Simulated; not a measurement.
# InSbO2: a trial structure relaxed, part 3 of 4

Where does this trial cell of InSbO2 go when cell and atoms are let free, and does the end survive a random kick?

DFT PBE, scalar-relativistic, plane waves, PAW. Earlier steps stand in the parts before.

## 7. Final relaxation (after the kick)

input.yaml reads:

```yaml
crystal:
  lattice:
    - [2.9530467863, -1.6485119186, 0.0]
    - [2.9530467863, 1.6485119186, 0.0]
    - [-1.9833885031, 0.0, 6.8135419625]
  atoms:
    - { symbol: In, position: [0.5, 0.5, 0.0] }
    - { symbol: Sb, position: [0.0, 0.0, 0.5] }
    - { symbol: O, position: [0.1131502457, 0.1131502457, 0.8365984309] }
    - { symbol: O, position: [0.8868497543, 0.8868497543, 0.1634015691] }
basis:
  ecutwfc: 420
kpoints:
  mp_grid: { grid: [16, 16, 8] }
hamiltonian:
  xc: pbe
scf:
  occupations: { method: gaussian, width: 0.1 }
output:
  forces: true
  stress: true
  eigenvalues: true
relax:
  adjacent_minimum: "off"
  f_tol: 0.01
  max_steps: 80
  cell: { stress_tol: 0.05 }
```

Started as:

```console
> dft run input.yaml --threads 1 --pin off --max-ram 3072MiB --backend cpu --events-out ev --progress --plain --runs-dir out
```

Output:

```text
Warning: RAYON_NUM_THREADS=1 ignored (pool sized by the plan → 1); use --threads N
Engine: dft, x86_64-unknown-linux-gnu
Pseudopotentials: kind: paw
Pseudopotential: In, paw, valence charge 13, recommended cutoff 420 eV (normal), In.paw
Pseudopotential: Sb, paw, valence charge 15, recommended cutoff 420 eV (normal), Sb.paw
Pseudopotential: O, paw, valence charge 6, recommended cutoff 420 eV (normal), O.paw
Functional definition: PBE
  parameter kappa = 0.804
  parameter beta = 0.06672455060314922
  exchange = pbe_x(kappa = kappa, mu = beta*pi^2/3)
  correlation = pbe_c(beta = beta)
Crystal: 4 atoms, lattice volume = 66.338 Å³
Basis set: ecut = 420 eV, 1305 PW (Γ), exchange–correlation on 48×48×96 points (8 copies of the dense FFT grid, shifted against one another)
Bands: 24, of which v1, the nominal top of the filled ones, is band 20 counted from 1 (19 counted from 0)
Symmetry: 4 space group operations
Space group: C2/m (ITA 12), of the structure as read, at distance tolerance 4.0e-5 Å
k-points: 554 of 2048
Non-local potential: In, projectors of the file, l = 0: 2, l = 1: 2, l = 2: 2, l = 3: 2
Non-local potential: Sb, projectors of the file, l = 0: 2, l = 1: 2, l = 2: 2, l = 3: 2
Non-local potential: O, projectors of the file, l = 0: 2, l = 1: 2, l = 2: 1
PAW form: soft (Blöchl's): semilocal exchange-correlation on the pseudo side does not see the compensation charge
PAW one-centre angular grid: In, 590 points (default); XC on 64 Gauss nodes
PAW one-centre angular grid: Sb, 590 points (default); XC on 64 Gauss nodes
PAW one-centre angular grid: O, 110 points (default); XC on 64 Gauss nodes
Initial density: superposition of atomic densities (neutral atoms: chi_scale 0, normalization atom), corrected by the library's trained network
Initial wavefunctions: pseudopotential atomic-orbital guess
Functional: x = pbe(κ = 0.804, μ = 0.2195149727645171), c = pbe(β = 0.06672455060314922)
SCF iter   1: F=—  HF=-13216.885782 eV  |F-HF|=—  |Δ(HF+E_count)|=         —  Δρ=4.10e-3  dr2=2.27e-2  ethr=1.77e-3  ⟨swp⟩=5.5  Hψ=63125  notcnv=0
preconditioner: auto → Kerker (q_TF=auto, 2.508 Å⁻¹)  [metal: Δε(μ)=0.002 eV  Ē_g=13.348 eV  σ=0.100 eV  W_gap=0.01  n_scr=22 (ndim 8)  ℏωp=25.0 eV  f_vac=0.010  D(μ)=0.72/eV (n_scr^D=2)]
SCF iter   2: F=—  HF=-13216.882351 eV  |F-HF|=—  |Δ(HF+E_count)|=   3.43e-3  Δρ=1.76e-3  dr2=5.74e-3  ethr=5.68e-5  ⟨swp⟩=1.5  Hψ=22587  notcnv=0
SCF iter   3: F=—  HF=-13216.881768 eV  |F-HF|=—  |Δ(HF+E_count)|=   5.84e-4  Δρ=9.52e-4  dr2=2.96e-3  ethr=1.43e-5  ⟨swp⟩=1.0  Hψ=13235  notcnv=0
SCF iter   4: F=—  HF=-13216.881086 eV  |F-HF|=—  |Δ(HF+E_count)|=   6.82e-4  Δρ=3.71e-4  dr2=2.14e-4  ethr=7.40e-6  ⟨swp⟩=2.0  Hψ=16320  notcnv=0
SCF iter   5: F=—  HF=-13216.881063 eV  |F-HF|=—  |Δ(HF+E_count)|=   2.30e-5  Δρ=1.68e-4  dr2=2.12e-5  ethr=5.36e-7  ⟨swp⟩=2.2  Hψ=16990  notcnv=0
SCF iter   6: F=—  HF=-13216.881047 eV  |F-HF|=—  |Δ(HF+E_count)|=   1.63e-5  Δρ=2.78e-5  dr2=6.04e-7  ethr=5.30e-8  ⟨swp⟩=2.3  Hψ=20552  notcnv=0
SCF iter   7: F=-13216.881047 eV  HF=-13216.881047 eV  |F-HF|=2.26e-8  |Δ(HF+E_count)|=   3.88e-7  Δρ=7.43e-6  dr2=4.20e-8  ethr=2.50e-10  ⟨swp⟩=6.6  Hψ=66915  notcnv=0
SCF 1 converged in 7 iterations: F = -13216.881047 eV  dr2 = 4.20e-8
relax step   1: F+E_penalty+E_count = -13216.88104745 eV  Δ(F+E_penalty+E_count) = +0.000e0 eV  max|allowed force component| = 3.027e-2 eV/Å  Δτ_max = 0.0000 Å  P = -0.286 GPa  Ω = 66.338 Å³  (7 SCF iters, dr2 threshold 1.00e-7 eV, accepted)
Crystal: 4 atoms, lattice volume = 66.069 Å³
Basis set: ecut = 420 eV, 1287 PW (Γ), exchange–correlation on 48×48×96 points (8 copies of the dense FFT grid, shifted against one another)
Initial density: handed on by an earlier stage of this run
Initial wavefunctions: those handed on with the density
iter 1 solved again at ethr=3.17e-6 eV; its pass at ethr=3.10e-3 eV (dr2=1.27e-3 eV) is discarded
SCF iter   1: F=—  HF=-13216.889782 eV  |F-HF|=—  |Δ(HF+E_count)|=         —  Δρ=2.08e-3  dr2=1.37e-3  ethr=3.17e-6  ⟨swp⟩=2.1  Hψ=80694  notcnv=0
preconditioner: auto → Kerker (q_TF=auto, 2.509 Å⁻¹)  [metal: Δε(μ)=0.007 eV  Ē_g=13.425 eV  σ=0.100 eV  W_gap=0.04  n_scr=22 (ndim 8)  ℏωp=25.0 eV  f_vac=0.009  D(μ)=0.69/eV (n_scr^D=2)]
SCF iter   2: F=—  HF=-13216.889792 eV  |F-HF|=—  |Δ(HF+E_count)|=   1.03e-5  Δρ=1.20e-3  dr2=6.12e-4  ethr=3.17e-6  ⟨swp⟩=1.0  Hψ=13296  notcnv=0
SCF iter   3: F=—  HF=-13216.889821 eV  |F-HF|=—  |Δ(HF+E_count)|=   2.91e-5  Δρ=2.27e-4  dr2=4.40e-5  ethr=1.53e-6  ⟨swp⟩=2.6  Hψ=21161  notcnv=0
SCF iter   4: F=—  HF=-13216.889806 eV  |F-HF|=—  |Δ(HF+E_count)|=   1.51e-5  Δρ=1.20e-4  dr2=1.17e-5  ethr=1.10e-7  ⟨swp⟩=2.0  Hψ=17096  notcnv=0
SCF iter   5: F=—  HF=-13216.889805 eV  |F-HF|=—  |Δ(HF+E_count)|=   1.37e-6  Δρ=3.82e-5  dr2=1.49e-6  ethr=2.93e-8  ⟨swp⟩=2.0  Hψ=16831  notcnv=0
SCF iter   6: F=-13216.889805 eV  HF=-13216.889805 eV  |F-HF|=2.53e-7  |Δ(HF+E_count)|=   1.80e-7  Δρ=1.33e-5  dr2=3.80e-7  ethr=1.00e-9  ⟨swp⟩=6.0  Hψ=59035  notcnv=0
SCF 2 converged in 6 iterations: F = -13216.889805 eV  dr2 = 3.80e-7
relax step   2: F+E_penalty+E_count = -13216.88980477 eV  Δ(F+E_penalty+E_count) = -8.757e-3 eV  max|allowed force component| = 9.122e-2 eV/Å  Δτ_max = 0.0186 Å  P = +0.016 GPa  Ω = 66.069 Å³  energy of the carried Pulay correction = +7.319e-4 eV  (6 SCF iters, dr2 threshold 4.00e-7 eV, accepted)
Crystal: 4 atoms, lattice volume = 66.111 Å³
Basis set: ecut = 420 eV, 1289 PW (Γ), exchange–correlation on 48×48×96 points (8 copies of the dense FFT grid, shifted against one another)
iter 1 solved again at ethr=5.10e-7 eV; its pass at ethr=3.10e-3 eV (dr2=2.04e-4 eV) is discarded
SCF iter   1: F=—  HF=-13216.891874 eV  |F-HF|=—  |Δ(HF+E_count)|=         —  Δρ=8.64e-4  dr2=2.00e-4  ethr=5.10e-7  ⟨swp⟩=2.5  Hψ=76157  notcnv=0
preconditioner: auto → Kerker (q_TF=auto, 2.509 Å⁻¹)  [metal: Δε(μ)=0.021 eV  Ē_g=13.420 eV  σ=0.100 eV  W_gap=0.12  n_scr=22 (ndim 8)  ℏωp=25.0 eV  f_vac=0.010  D(μ)=0.69/eV (n_scr^D=2)]
SCF iter   2: F=—  HF=-13216.891851 eV  |F-HF|=—  |Δ(HF+E_count)|=   2.28e-5  Δρ=4.71e-4  dr2=8.14e-5  ethr=5.00e-7  ⟨swp⟩=1.0  Hψ=13296  notcnv=0
SCF iter   3: F=—  HF=-13216.891850 eV  |F-HF|=—  |Δ(HF+E_count)|=   4.69e-7  Δρ=9.66e-5  dr2=7.81e-6  ethr=2.03e-7  ⟨swp⟩=2.5  Hψ=20035  notcnv=0
SCF iter   4: F=—  HF=-13216.891851 eV  |F-HF|=—  |Δ(HF+E_count)|=   3.26e-7  Δρ=6.54e-5  dr2=3.37e-6  ethr=1.95e-8  ⟨swp⟩=2.1  Hψ=21305  notcnv=0
SCF iter   5: F=-13216.891850 eV  HF=-13216.891850 eV  |F-HF|=5.53e-8  |Δ(HF+E_count)|=   3.25e-7  Δρ=1.37e-5  dr2=1.89e-7  ethr=1.00e-9  ⟨swp⟩=3.5  Hψ=52494  notcnv=0
SCF 3 converged in 5 iterations: F = -13216.891850 eV  dr2 = 1.89e-7
relax step   3: F+E_penalty+E_count = -13216.89185032 eV  Δ(F+E_penalty+E_count) = -2.046e-3 eV  max|allowed force component| = 3.157e-2 eV/Å  Δτ_max = 0.0092 Å  P = +0.005 GPa  Ω = 66.111 Å³  energy of the carried Pulay correction = +6.182e-4 eV  (5 SCF iters, dr2 threshold 4.00e-7 eV, accepted)
iter 1 solved again at ethr=8.83e-8 eV; its pass at ethr=3.10e-3 eV (dr2=3.53e-5 eV) is discarded
SCF iter   1: F=—  HF=-13216.892083 eV  |F-HF|=—  |Δ(HF+E_count)|=         —  Δρ=4.33e-4  dr2=3.73e-5  ethr=8.83e-8  ⟨swp⟩=2.2  Hψ=68861  notcnv=0
preconditioner: auto → Kerker (q_TF=auto, 2.509 Å⁻¹)  [metal: Δε(μ)=0.031 eV  Ē_g=13.421 eV  σ=0.100 eV  W_gap=0.17  n_scr=22 (ndim 8)  ℏωp=25.0 eV  f_vac=0.010  D(μ)=0.70/eV (n_scr^D=2)]
SCF iter   2: F=—  HF=-13216.892066 eV  |F-HF|=—  |Δ(HF+E_count)|=   1.65e-5  Δρ=2.22e-4  dr2=1.23e-5  ethr=8.83e-8  ⟨swp⟩=1.0  Hψ=13296  notcnv=0
SCF iter   3: F=—  HF=-13216.892065 eV  |F-HF|=—  |Δ(HF+E_count)|=   1.28e-6  Δρ=2.87e-5  dr2=7.41e-7  ethr=3.07e-8  ⟨swp⟩=1.4  Hψ=16102  notcnv=0
SCF iter   4: F=-13216.892065 eV  HF=-13216.892065 eV  |F-HF|=4.86e-8  |Δ(HF+E_count)|=   3.66e-8  Δρ=1.24e-5  dr2=8.68e-8  ethr=2.97e-10  ⟨swp⟩=6.0  Hψ=59254  notcnv=0
SCF 4 converged in 4 iterations: F = -13216.892065 eV  dr2 = 8.68e-8
relax step   4: F+E_penalty+E_count = -13216.89206499 eV  Δ(F+E_penalty+E_count) = -2.147e-4 eV  max|allowed force component| = 1.102e-3 eV/Å  Δτ_max = 0.0043 Å  P = +0.001 GPa  Ω = 66.111 Å³  energy of the carried Pulay correction = +6.162e-4 eV  (4 SCF iters, dr2 threshold 1.19e-7 eV, accepted)
Initial wavefunctions: pseudopotential atomic-orbital guess (no wavefunctions were taken with the density)
iter 1 solved again at ethr=1.19e-7 eV; its pass at ethr=3.10e-3 eV (dr2=4.75e-5 eV) is discarded
SCF iter   1: F=—  HF=-13216.892002 eV  |F-HF|=—  |Δ(HF+E_count)|=         —  Δρ=1.37e-4  dr2=1.24e-6  ethr=1.19e-7  ⟨swp⟩=3.2  Hψ=95891  notcnv=0
preconditioner: auto → Kerker (q_TF=auto, 2.509 Å⁻¹)  [metal: Δε(μ)=0.031 eV  Ē_g=13.421 eV  σ=0.100 eV  W_gap=0.17  n_scr=22 (ndim 8)  ℏωp=25.0 eV  f_vac=0.009  D(μ)=0.70/eV (n_scr^D=2)]
SCF iter   2: F=—  HF=-13216.892021 eV  |F-HF|=—  |Δ(HF+E_count)|=   1.89e-5  Δρ=7.10e-5  dr2=3.22e-7  ethr=3.11e-9  ⟨swp⟩=2.6  Hψ=23044  notcnv=0
SCF iter   3: F=—  HF=-13216.892031 eV  |F-HF|=—  |Δ(HF+E_count)|=   1.07e-5  Δρ=1.09e-5  dr2=4.97e-8  ethr=8.06e-10  ⟨swp⟩=2.0  Hψ=21470  notcnv=0
SCF iter   4: F=—  HF=-13216.892031 eV  |F-HF|=—  |Δ(HF+E_count)|=   2.58e-8  Δρ=1.67e-6  dr2=1.62e-9  ethr=1.24e-10  ⟨swp⟩=2.0  Hψ=18189  notcnv=0
SCF iter   5: F=—  HF=-13216.892031 eV  |F-HF|=—  |Δ(HF+E_count)|=   2.94e-9  Δρ=5.21e-7  dr2=2.29e-10  ethr=4.06e-12  ⟨swp⟩=2.0  Hψ=20456  notcnv=0
SCF iter   6: F=—  HF=-13216.892031 eV  |F-HF|=—  |Δ(HF+E_count)|=  7.28e-12  Δρ=1.90e-7  dr2=4.19e-11  ethr=1.00e-12  ⟨swp⟩=5.0  Hψ=49122  notcnv=0
SCF iter   7: F=-13216.892031 eV  HF=-13216.892031 eV  |F-HF|=5.46e-12  |Δ(HF+E_count)|=  1.09e-11  Δρ=6.52e-8  dr2=9.84e-12  ethr=1.00e-12  ⟨swp⟩=4.1  Hψ=44939  notcnv=0
SCF 5 converged in 7 iterations: F = -13216.892031 eV  dr2 = 9.84e-12
relax step   5: F+E_penalty+E_count = -13216.89203128 eV  Δ(F+E_penalty+E_count) = +3.372e-5 eV  max|allowed force component| = 1.120e-3 eV/Å  Δτ_max = 0.0000 Å  P = -0.002 GPa  Ω = 66.111 Å³  stress off target by 8.14e-2 GPa  SCF on the basis re-selected at this cell (its energy is not comparable with the rows above)  (7 SCF iters)
basis re-selected at this cell: Δ(F+E_penalty+E_count) = +3.372e-5 eV, ΔP = -0.003 GPa vs the last step (what re-selecting the basis moved, of the pressure what is left beyond the Pulay correction that the steps carried, after the strain that the cell walked since its last selection, with what the two solves' SCF thresholds leave and, on support functions, any second-order correction that the steps lacked; it is no measure of the basis error at this ecutwfc). This SCF's stress stands 8.14e-2 GPa from its target on what of the cell is left free (relax.cell.stress_tol is 5.00e-2 GPa) and its largest allowed force component is 1.12e-3 eV/Å (relax.f_tol is 1.00e-2 eV/Å): not within both, so this SCF does not close the relaxation
iter 1 solved again at ethr=4.33e-9 eV; its pass at ethr=3.10e-3 eV (dr2=1.73e-6 eV) is discarded
SCF iter   1: F=—  HF=-13216.892072 eV  |F-HF|=—  |Δ(HF+E_count)|=         —  Δρ=8.00e-5  dr2=1.79e-6  ethr=4.33e-9  ⟨swp⟩=3.0  Hψ=77758  notcnv=0
preconditioner: auto → Kerker (q_TF=auto, 2.509 Å⁻¹)  [metal: Δε(μ)=0.028 eV  Ē_g=13.421 eV  σ=0.100 eV  W_gap=0.16  n_scr=22 (ndim 8)  ℏωp=25.0 eV  f_vac=0.009  D(μ)=0.70/eV (n_scr^D=2)]
SCF iter   2: F=—  HF=-13216.892060 eV  |F-HF|=—  |Δ(HF+E_count)|=   1.16e-5  Δρ=4.56e-5  dr2=7.60e-7  ethr=4.33e-9  ⟨swp⟩=1.0  Hψ=13296  notcnv=0
SCF iter   3: F=—  HF=-13216.892060 eV  |F-HF|=—  |Δ(HF+E_count)|=   4.53e-8  Δρ=7.84e-6  dr2=3.70e-8  ethr=1.90e-9  ⟨swp⟩=2.5  Hψ=20623  notcnv=0
SCF iter   4: F=-13216.892060 eV  HF=-13216.892060 eV  |F-HF|=2.99e-9  |Δ(HF+E_count)|=   1.13e-8  Δρ=3.39e-6  dr2=6.15e-9  ethr=4.14e-11  ⟨swp⟩=4.5  Hψ=46848  notcnv=0
SCF 6 converged in 4 iterations: F = -13216.892060 eV  dr2 = 6.15e-9
relax step   6: F+E_penalty+E_count = -13216.89206011 eV  Δ(F+E_penalty+E_count) = -2.883e-5 eV  max|allowed force component| = 2.682e-4 eV/Å  Δτ_max = 0.0001 Å  P = -0.003 GPa  Ω = 66.111 Å³  energy of the carried Pulay correction = +8.476e-7 eV  (4 SCF iters, dr2 threshold 1.66e-8 eV, accepted)
iter 1 solved again at ethr=1.16e-7 eV; its pass at ethr=3.10e-3 eV (dr2=4.63e-5 eV) is discarded
SCF iter   1: F=—  HF=-13216.892064 eV  |F-HF|=—  |Δ(HF+E_count)|=         —  Δρ=1.31e-5  dr2=8.57e-9  ethr=1.16e-7  ⟨swp⟩=3.2  Hψ=96328  notcnv=0
eigensolver tolerance schedule: the retry pair's looser diagonalisation over-reported the residual by 5409.37 of it (diagonalisation noise at 0.25 of the residual, at the tolerance the schedule requests for it); recorded, not acted on — ethr = c·dr2/N_el stays at c = 1.0e-1
SCF iter   2: F=—  HF=-13216.892054 eV  |F-HF|=—  |Δ(HF+E_count)|=   1.02e-5  Δρ=6.75e-6  dr2=2.85e-9  ethr=2.14e-11  ⟨swp⟩=3.0  Hψ=32686  notcnv=0
SCF iter   3: F=—  HF=-13216.892054 eV  |F-HF|=—  |Δ(HF+E_count)|=   3.23e-7  Δρ=1.18e-6  dr2=7.41e-10  ethr=7.12e-12  ⟨swp⟩=2.0  Hψ=21593  notcnv=0
SCF iter   4: F=—  HF=-13216.892054 eV  |F-HF|=—  |Δ(HF+E_count)|=  7.86e-10  Δρ=4.62e-7  dr2=1.59e-10  ethr=1.85e-12  ⟨swp⟩=2.5  Hψ=22305  notcnv=0
SCF iter   5: F=—  HF=-13216.892054 eV  |F-HF|=—  |Δ(HF+E_count)|=  1.56e-10  Δρ=2.48e-7  dr2=4.75e-11  ethr=1.00e-12  ⟨swp⟩=1.8  Hψ=14224  notcnv=0
SCF iter   6: F=-13216.892054 eV  HF=-13216.892054 eV  |F-HF|=1.09e-11  |Δ(HF+E_count)|=  1.02e-10  Δρ=7.62e-8  dr2=2.41e-12  ethr=1.00e-12  ⟨swp⟩=4.3  Hψ=45970  notcnv=0
SCF 7 converged in 6 iterations: F = -13216.892054 eV  dr2 = 2.41e-12
relax step   7: F+E_penalty+E_count = -13216.89205421 eV  Δ(F+E_penalty+E_count) = +5.900e-6 eV  max|allowed force component| = 2.562e-4 eV/Å  Δτ_max = 0.0000 Å  P = -0.003 GPa  Ω = 66.111 Å³  stress off target by 9.94e-3 GPa  SCF on the basis re-selected at this cell (its energy is not comparable with the rows above)  (6 SCF iters)
basis re-selected at this cell: Δ(F+E_penalty+E_count) = +5.900e-6 eV, ΔP = +0.000 GPa vs the last step (what re-selecting the basis moved, of the pressure what is left beyond the Pulay correction that the steps carried, after the strain that the cell walked since its last selection, with what the two solves' SCF thresholds leave and, on support functions, any second-order correction that the steps lacked; it is no measure of the basis error at this ecutwfc). This SCF's stress stands 9.94e-3 GPa from its target on what of the cell is left free (relax.cell.stress_tol is 5.00e-2 GPa) and its largest allowed force component is 2.56e-4 eV/Å (relax.f_tol is 1.00e-2 eV/Å): within both
SCF converged after 6 iterations
Free energy (F): -13216.892054 eV
Harris-Foulkes:  -13216.892054 eV  (|F-HF|=1.09e-11)
Internal energy: -13216.888570 eV  (E = F + TS)
E sigma→0 (E₀):  -13216.890312 eV
Entropy (-TS):   -0.003484 eV (-0.871 meV/atom)
Fermi energy:    10.504297 eV
--- Per-component energies (eV) ---
  E_band       = -171.722963
  E_kinetic    = 799.329155
  E_local      = -3268.703310  (includes V_loc(G=0)·N_el)
  E_nonlocal   = 828.285829
  E_hartree    = 1362.647213
  E_xc         = -499.454274
  E_vxc        = -381.707627  (∫ρ·V_xc dr)
  E_paw        = -9049.922804  (= ΣΔE_a)
  E_vpaw       = -874.226179  (= ΣTr[D̂ρ^β])
  E_aug_tail   = 0.004763  (compensation charges beyond the density's cutoff)
  E_ewald      = -3389.075143
  E_smearing   = -0.003484  (= −TS)
  E_closure    = -0.000000  (closes the sum)
  Σ components = -13216.892054   (vs F -13216.892054, Δ=0.00e0)
--- Forces (eV/Å), atoms counted from 1 ---
  atom   1  In    -0.00000000     0.00000000     0.00000000
  atom   2  Sb     0.00000000     0.00000000     0.00000000
  atom   3  O     -0.00008665    -0.00000000     0.00025616
  atom   4  O      0.00008665     0.00000000    -0.00025616
  max |Σ_I F_I| component: 5.42e-20 eV/Å
--- Stress (GPa, compression-positive) ---
       -0.009458      -0.000000       0.001944
       -0.000000       0.003957      -0.000000
        0.001944      -0.000000      -0.002045
  P = ⅓ Tr σ = -0.0025 GPa (-0.025 kbar)
--- Band table (eV; the first three rows and the last of 554) ---
  k-point 0: bands = ["-19.0067", "-18.9336", "-18.9336", "-18.8876", "-18.8875", "-9.1619", "-8.1700", "-4.2714", "-4.2711", "-4.2181", "-3.9547", "-3.9547", "-0.7629", "4.9955", "5.1675", "7.0404", "7.0408", "7.6426", "7.6431", "11.5049", "11.8633", "15.0417", "15.4906", "15.4928"]
  k-point 1: bands = ["-19.0067", "-18.9336", "-18.9336", "-18.8876", "-18.8875", "-9.1597", "-8.1754", "-4.2714", "-4.2712", "-4.2139", "-3.9547", "-3.9547", "-0.7426", "4.4568", "5.7844", "7.0479", "7.0482", "7.6339", "7.6344", "10.8962", "12.4193", "14.9783", "15.4923", "15.4945"]
  k-point 2: bands = ["-19.0066", "-18.9336", "-18.9336", "-18.8876", "-18.8875", "-9.1544", "-8.1884", "-4.2715", "-4.2713", "-4.2040", "-3.9547", "-3.9547", "-0.6917", "3.9603", "6.5183", "7.0676", "7.0679", "7.6119", "7.6124", "10.1198", "13.0449", "14.8018", "15.4965", "15.4987"]
  k-point 553: bands = ["-18.9775", "-18.9642", "-18.9413", "-18.8818", "-18.8138", "-8.6785", "-8.3121", "-4.2290", "-4.1247", "-3.9329", "-3.8012", "-3.2238", "1.7847", "3.2296", "4.8423", "5.8789", "5.9945", "6.7301", "7.2683", "7.5660", "12.8503", "13.4285", "15.3501", "15.3536"]
--- Relaxed structure (5 steps of the walk, 5 accepted, 2 SCFs on fresh bases) ---
  F+E_penalty+E_count = -13216.89205421 eV   max|allowed force component| = 2.562e-4 eV/Å   (the final SCF, on the basis selected at the relaxed cell)
  cell:  # Å, volume = 66.1110 Å³
    - [2.898260834918217, -1.6730157825191305, 0.003081183103368946]
    - [2.898260834918217, 1.6730157825191305, 0.003081183103368946]
    - [-1.939482799650775, 0.0, 6.815136323544217]
  atoms:
    - { symbol: In, position: [0.49999999999999994, 0.49999999999999994, 5.421010862427522e-20] }
    - { symbol: Sb, position: [-2.7755575615628914e-17, -2.7755575615628914e-17, 0.5] }
    - { symbol: O, position: [0.11226730003120289, 0.11226730003120289, 0.8368038473495555] }
    - { symbol: O, position: [0.8877326999687968, 0.8877326999687968, 0.1631961526504441] }
```

Run time: 1.8 min. Hardware: 1 thread of AMD EPYC 9R45 (Zen 5), shared host; peak memory 0.99 GiB.

The steps of the relaxation:

| step | E - E(step 1) (eV/cell) | largest force component (eV/Å) | pressure (GPa) | volume (Å³) |
| --- | --- | --- | --- | --- |
| 1 | 0.0000 | 0.0303 | -0.29 | 66.34 |
| 2 | -0.0088 | 0.0912 | 0.02 | 66.07 |
| 3 | -0.0108 | 0.0316 | 0.00 | 66.11 |
| 4 | -0.0110 | 0.0011 | 0.00 | 66.11 |
| 5 | -0.0110 | 0.0011 | 0.00 | 66.11 |
| 6 | -0.0110 | 0.0003 | 0.00 | 66.11 |
| 7 | -0.0110 | 0.0003 | 0.00 | 66.11 |

Step 1 is the start. Steps 5, 7 each repeat the geometry before them on a plane-wave basis chosen anew, so the energy can jump there without any move.

Lengths and angles in the start's conventional setting:

|  | before | after | change |
| --- | --- | --- | --- |
| a (Å) | 5.906 | 5.797 | -1.9 % |
| b (Å) | 3.297 | 3.346 | +1.5 % |
| c (Å) | 7.096 | 7.086 | -0.1 % |
| β (°) | 106.23 | 105.82 | -0.4 % |
| volume (Å³/atom) | 16.58 | 16.53 | -0.3 % |
| shortest distance (Å) | 2.223 | 2.229 | +0.3 % |
| space group (0.01 Å) | C2/m | R-3m | changed |

(Continued in part 4 of 4.)
